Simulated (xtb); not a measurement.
# GFN1-xTB run of C4H12B− (SMILES C[BH2-]CCC)

Aim: the vertical singlet–triplet gap of C4H12B− at GFN1-xTB, from 2 runs. 

Program for the calculation: xtb 6.7.1.

4 further runs of the same task are left out: 4 set aside as unsound or not needed.

### Step 1. Starting point

The species is C4H12B− (17 atoms), meant as a singlet with charge -1. As SMILES, `C[BH2-]CCC`. Geometry: relaxed at GFN2-xTB. This is one conformer, not always the lowest.

Bond lengths: C1–B2 1.650 Å, B2–C3 1.659 Å, C3–C4 1.529 Å, C4–C5 1.523 Å, C1–H6 1.095 Å, C1–H7 1.095 Å, C1–H8 1.095 Å, B2–H9 1.227 Å, B2–H10 1.227 Å, C3–H11 1.098 Å, C3–H12 1.099 Å, C4–H13 1.094 Å, C4–H14 1.104 Å, C5–H15 1.090 Å, C5–H16 1.094 Å, C5–H17 1.085 Å. Some angles: C1–B2–C3 108.3°, B2–C3–C4 115.7°, C3–C4–C5 112.3°, C1–B2–H9 109.1°, C1–B2–H10 109.7°, C3–B2–H9 111.1°, C3–B2–H10 109.7°, B2–C1–H6 112.2°, B2–C1–H7 112.0°, B2–C1–H8 112.4°.

### Step 2. Energy and forces at GFN1-xTB

The input, mol.coord:

```
$coord
      3.115043441094     -0.475492887478     -3.623719919321  c
      1.754837473850      0.728886263529     -1.088973576577  b
     -1.006543723021     -0.698537261968     -0.682909226917  c
     -2.720884366020      0.438643228048      1.345768459652  c
     -1.636049289656      0.130013157374      3.993992856180  c
      1.984911629523     -0.181829447711     -5.331559904452  h
      3.405985675242     -2.516359307552     -3.451622561151  h
      4.972682016124      0.357403901950     -3.993917267135  h
      3.139061860138      0.401661287789      0.742586777933  h
      1.422566929357      3.005061380641     -1.386095215152  h
     -0.737654592748     -2.708601146210     -0.240335368530  h
     -2.063751003443     -0.649423279989     -2.469059462652  h
     -2.958101686444      2.455623509906      0.956163624538  h
     -4.619945737701     -0.426095446581      1.301189820372  h
     -1.486250699757     -1.865764397366      4.481768963469  h
     -2.813235281730      1.062895356057      5.413422840170  h
      0.247327355191      0.941858397775      4.033318056834  h
$end
```

Launch:

```bash
$ xtb mol.coord --gfn 1 --grad -c -1 --json --parallel 1 | tee out.txt
```

Log:

```text
* xtb version 6.7.1
[...]
          :  # basis functions                  44          :
[...]
          :  # electrons                        32          :
[...]
          :  Hamiltonian                  GFN1-xTB          :
[...]
          :  net charge                         -1          :
          :  unpaired electrons                  0          :
[...]
   *** convergence criteria satisfied after 9 iterations ***
[...]
         ::                     SUMMARY                     ::
         :::::::::::::::::::::::::::::::::::::::::::::::::::::
         :: total energy             -16.557140893180 Eh    ::
         :: gradient norm              0.011375177898 Eh/a0 ::
         :: HOMO-LUMO gap              6.071239551994 eV    ::
         ::.................................................::
         :: SCC energy               -16.772680873252 Eh    ::
         :: -> electrostatic           0.108762329644 Eh    ::
         :: repulsion energy           0.220992536793 Eh    ::
         :: dispersion energy         -0.005452556721 Eh    ::
         :: halogen bond corr.         0.000000000000 Eh    ::
         :: add. restraining           0.000000000000 Eh    ::
         :: total charge              -1.000000000000 e     ::
         :::::::::::::::::::::::::::::::::::::::::::::::::::::
[...]
        16        2.0000           -0.1965854              -5.3494 (HOMO)
        17                          0.0265286               0.7219 (LUMO)
[...]
     #   Z sym  total        # sym  WBO       # sym  WBO       # sym  WBO
 ---------------------------------------------------------------------------
     1   6 c    3.927 --     8 h    0.989     7 h    0.988     6 h    0.988
                             2 b    0.940
     2   5 b    3.762 --     1 c    0.940    10 h    0.936     9 h    0.928
                             3 c    0.917
     3   6 c    3.913 --     4 c    0.999    11 h    0.980    12 h    0.978
                             2 b    0.917
     4   6 c    3.987 --     5 c    1.014     3 c    0.999    14 h    0.981
                            13 h    0.980
     5   6 c    3.994 --     4 c    1.014    16 h    0.990    15 h    0.989
                            17 h    0.984
     6   1 h    1.012 --     1 c    0.988
     7   1 h    1.012 --     1 c    0.988
     8   1 h    1.015 --     1 c    0.989
[...]
          | TOTAL ENERGY              -16.557140893180 Eh   |
          | GRADIENT NORM               0.011375177898 Eh/α |
          | HOMO-LUMO GAP               6.071239551994 eV   |
           -------------------------------------------------
[...]
```

Standard error:

```text
normal termination of xtb
```

Run time: 0.042 s. Hardware: 1 thread of Intel Xeon Platinum 8488C (Sapphire Rapids), shared host.

### Step 3. The triplet, same level

The input, xtb.inp:

```
$chrg -1
$spin 2
$end
```

The input, geom.xyz:

```xyz
17
C4H12B
C      1.64841    -0.25162    -1.91759
B      0.92862     0.38571    -0.57626
C     -0.53264    -0.36965    -0.36138
C     -1.43983     0.23212     0.71215
C     -0.86576     0.06880     2.11353
H      1.05037    -0.09622    -2.82134
H      1.80237    -1.33160    -1.82652
H      2.63143     0.18913    -2.11349
H      1.66112     0.21255     0.39296
H      0.75279     1.59021    -0.73349
H     -0.39035    -1.43333    -0.12718
H     -1.09209    -0.34366    -1.30657
H     -1.56536     1.29946     0.50598
H     -2.44477    -0.22548     0.68856
H     -0.78649    -0.98732     2.37165
H     -1.48870     0.56246     2.86466
H      0.13088     0.49841     2.13434
```

Launch:

```bash
$ xtb geom.xyz --gfn 1 --grad --input xtb.inp | tee geom.out
```

Log:

```text
* xtb version 6.7.1
[...]
          :  # basis functions                  44          :
[...]
          :  # electrons                        32          :
[...]
          :  Hamiltonian                  GFN1-xTB          :
[...]
          :  net charge                         -1          :
          :  unpaired electrons                  2          :
[...]
   *** convergence criteria satisfied after 25 iterations ***
[...]
         ::                     SUMMARY                     ::
         :::::::::::::::::::::::::::::::::::::::::::::::::::::
         :: total energy             -16.274519741586 Eh    ::
         :: gradient norm              0.037294407473 Eh/a0 ::
         :: HOMO-LUMO gap              0.089486736070 eV    ::
         ::.................................................::
         :: SCC energy               -16.490059721664 Eh    ::
         :: -> electrostatic           0.091153484416 Eh    ::
         :: repulsion energy           0.220992536799 Eh    ::
         :: dispersion energy         -0.005452556721 Eh    ::
         :: halogen bond corr.         0.000000000000 Eh    ::
         :: add. restraining           0.000000000000 Eh    ::
         :: total charge              -1.000000000002 e     ::
         :::::::::::::::::::::::::::::::::::::::::::::::::::::
[...]
        17        0.8495            0.0576807               1.5696 (HOMO)
        18        0.1505            0.0609693               1.6591 (LUMO)
[...]
     #   Z sym  total        # sym  WBO       # sym  WBO       # sym  WBO
 ---------------------------------------------------------------------------
     1   6 C    3.806 --     7 H    0.959     6 H    0.948     8 H    0.944
                             2 B    0.883
     2   5 B    3.314 --     1 C    0.883    10 H    0.832     3 C    0.763
                             9 H    0.754
     3   6 C    3.764 --     4 C    1.002    11 H    0.963    12 H    0.946
                             2 B    0.763
     4   6 C    3.950 --     5 C    1.008     3 C    1.002    13 H    0.970
                            14 H    0.934
     5   6 C    3.958 --     4 C    1.008    15 H    0.975    16 H    0.972
                            17 H    0.952
     6   1 H    1.091 --     1 C    0.948
     7   1 H    1.112 --     1 C    0.959
     8   1 H    1.060 --     1 C    0.944
[...]
          | TOTAL ENERGY              -16.274519741586 Eh   |
          | GRADIENT NORM               0.037294407473 Eh/α |
          | HOMO-LUMO GAP               0.089486736070 eV   |
           -------------------------------------------------
[...]
```

Standard error:

```text
normal termination of xtb
```

Run time: 0.047 s. Hardware: 1 thread of Intel Xeon Platinum 8488C (Sapphire Rapids), shared host.

### Step 4. Outcome

Level: GFN1-xTB.

| quantity | value |
| --- | --- |
| singlet: total energy | -16.55714 Eh |
| singlet: HOMO energy | -5.35 eV |
| singlet: LUMO energy | 0.72 eV |
| singlet: HOMO–LUMO gap | 6.07 eV |
| singlet: dispersion energy | -14.32 kJ/mol |
| singlet: largest force on an atom | 0.292 eV/Å |
| triplet: total energy | -16.27452 Eh |
| triplet: HOMO energy (partly filled) | 1.57 eV |
| triplet: LUMO energy | 1.66 eV |
| triplet: dispersion energy | -14.32 kJ/mol |
| triplet: largest force on an atom | 1.061 eV/Å |
| vertical energy of the triplet above the singlet | 7.691 eV |

**Reading.** The method runs without spin polarisation, so open shells lack the exchange term that lowers high spin: such gaps come out too high and can have the wrong sign. The largest force (singlet) is 0.29 eV/Å: the shape isn't a stationary point for this species at this level. At this shape the triplet lies 7.69 eV (742 kJ/mol) above the singlet. For an anion a state so high probably lies above electron detachment. Mulliken charges (triplet) run from -0.11 on H16 to +0.05 on B2. The HOMO (triplet) lies at positive energy, 1.57 eV: the electron is unbound at this level or held by a compact basis; values depend on the basis.
